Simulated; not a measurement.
# C2H5Al + H2: a complex and its separated parts

Aim: how far the complex at one end of a reaction step lies below its separated, relaxed parts, level by level.

Program: an electronic-structure code, Gaussian basis. Level of theory: PBE0-D4/def2-TZVP structures, single points in def2-TZVPP, no counterpoise correction. These are calculated values, not measurements.

Levels: SPW92, PBE-D4, BLYP-D4, r2SCAN-D4, B97M-V, PBE0-D4, B3LYP-D4, r2SCAN0-D4, BHLYP-D4, CAM-B3LYP-D4, wB97X-V, wB97M-V, B2PLYP, PBE-QIDH, RPA on PBE, Hartree-Fock, MP2, CCSD, CCSD(T).

Correlated methods freeze the cores. B3LYP uses VWN-RPA correlation. B2PLYP carries no dispersion term here.

56 further runs of the same task are left out: 56 set aside as unsound or not needed.

## Step 1: The system as given

The complex: 10 atoms, charge 0, spin multiplicity 1.

Atoms are counted from 1 here; the program's logs count them from 0.

Bond lengths: Al1–C3 1.791 Å, Al1–C5 1.944 Å, H2–H4 0.770 Å, C3–H6 1.085 Å, C3–H7 1.087 Å, C5–H8 1.094 Å, C5–H9 1.093 Å, C5–H10 1.092 Å. Angles: C3–Al1–C5 167.0°, Al1–C3–H6 125.8°, Al1–C3–H7 120.3°, H6–C3–H7 113.8°, Al1–C5–H8 109.6°, Al1–C5–H9 111.6°, Al1–C5–H10 111.9°, H8–C5–H9 107.6°, H8–C5–H10 107.6°, H9–C5–H10 108.3°.

Geometry (Å):

| atom | x (Å) | y (Å) | z (Å) |
| --- | --- | --- | --- |
| Al1 | -0.2883 | 0.1168 | 0.0592 |
| H2 | 1.1595 | 0.4603 | -1.4367 |
| C3 | -1.6199 | 0.8105 | -0.9170 |
| H4 | 0.8211 | -0.1838 | -1.6893 |
| C5 | 0.8378 | -0.7063 | 1.4132 |
| H6 | -2.6281 | 1.0085 | -0.5671 |
| H7 | -1.4457 | 1.1135 | -1.9460 |
| H8 | 0.2592 | -0.8574 | 2.3291 |
| H9 | 1.2076 | -1.6823 | 1.0905 |
| H10 | 1.6967 | -0.0798 | 1.6643 |

Its parts: C2H5Al holds atoms 1, 3, 5, 6, 7, 8, 9, 10; H2 holds atoms 2, 4. Each part counts its atoms afresh in its own runs.

## Step 2: Relaxing C2H5Al alone

File relax-a/in.yaml:

```yaml
crystal:
  periodic: [false, false, false]
  atoms:
    - {symbol: Al, position_ang: [-0.288305, 0.116776, 0.059222]}
    - {symbol: C, position_ang: [-1.619871, 0.810536, -0.916950]}
    - {symbol: C, position_ang: [0.837833, -0.706257, 1.413206]}
    - {symbol: H, position_ang: [-2.628093, 1.008471, -0.567084]}
    - {symbol: H, position_ang: [-1.445702, 1.113529, -1.946018]}
    - {symbol: H, position_ang: [0.259246, -0.857383, 2.329128]}
    - {symbol: H, position_ang: [1.207622, -1.682343, 1.090487]}
    - {symbol: H, position_ang: [1.696722, -0.079848, 1.664348]}
basis:
  gaussian: {orbitals: def2-TZVP}
hamiltonian: {xc: pbe0, dispersion: d4}
relax: {f_tol: 0.005, max_steps: 200}
```

Started as:

```bash
> dft run in.yaml --threads 2 --pin off --events-out ev --progress --plain --max-ram 4352MiB
```

Further steps of the session: Relaxing H2 alone; SPW92/def2-TZVPP; PBE-D4/def2-TZVPP; BLYP-D4/def2-TZVPP; r2SCAN-D4/def2-TZVPP; B97M-V/def2-TZVPP; PBE0-D4/def2-TZVPP; B3LYP-D4/def2-TZVPP; r2SCAN0-D4/def2-TZVPP; BHLYP-D4/def2-TZVPP; CAM-B3LYP-D4/def2-TZVPP; wB97X-V/def2-TZVPP; wB97M-V/def2-TZVPP; B2PLYP/def2-TZVPP; PBE-QIDH/def2-TZVPP; RPA on PBE/def2-TZVPP; CCSD(T)/def2-TZVPP; Vibrations of C2H5Al; Vibrations of H2.

**Question.** What will these runs give? Wanted: complex less parts, CCSD(T)/def2-TZVPP; with zero-point energy; largest T1 diagnostic.

As calculated:

```
                              quantity          value
complex less parts, CCSD(T)/def2-TZVPP  -3.1 kcal/mol
                with zero-point energy   0.3 kcal/mol
                 largest T1 diagnostic          0.015
```

In words: At CCSD(T) the complex lies 3.1 kcal/mol below its parts. The functionals run from BLYP-D4, off by -0.1 kcal/mol, to SPW92, off by -6.1 kcal/mol, against CCSD(T). By rung, the mean size of the error is: LDA 6.1, GGA 1.1, meta-GGA 1.2, hybrid 1.0, range-separated hybrid 0.5, double hybrid 0.7 kcal/mol. PBE-D4 gives a relative energy 2.1 kcal/mol too low, outside chemical accuracy (1 kcal/mol). No counterpoise was applied, and triple zeta lacks some correlation, so the CCSD(T) reference has a basis error of its own, and close matches with it are partly luck. The restricted Hartree–Fock reference is unstable towards an unrestricted one at one or more of these structures.

Run times: 122 of the runs behind this (inputs of 2 to 10 atoms) needed 0.1 to 98 s of wall time each (median 2.5 s), on 2 threads of Arm Neoverse V1. For example: PBE-D4/def2-TZVPP (5 runs, 2 to 10 atoms), 0.1 to 2.3 s each; B3LYP-D4/def2-TZVPP (5 runs, 2 to 10 atoms), 0.1 to 2.5 s each; r2SCAN-D4/def2-TZVPP (5 runs, 2 to 10 atoms), 0.35 to 4.6 s each; wB97X-V/def2-TZVPP (5 runs, 2 to 10 atoms), 0.2 to 8 s each; PBE0-D4/def2-TZVP relaxation (2 runs, 2 to 8 atoms), 0.2 to 45 s each; PBE0-D4/def2-TZVP vibrational analysis (5 runs, 2 to 10 atoms), 0.25 to 98 s each. Each time covers all that its run computed. The hosts were shared, and the program was a development build.
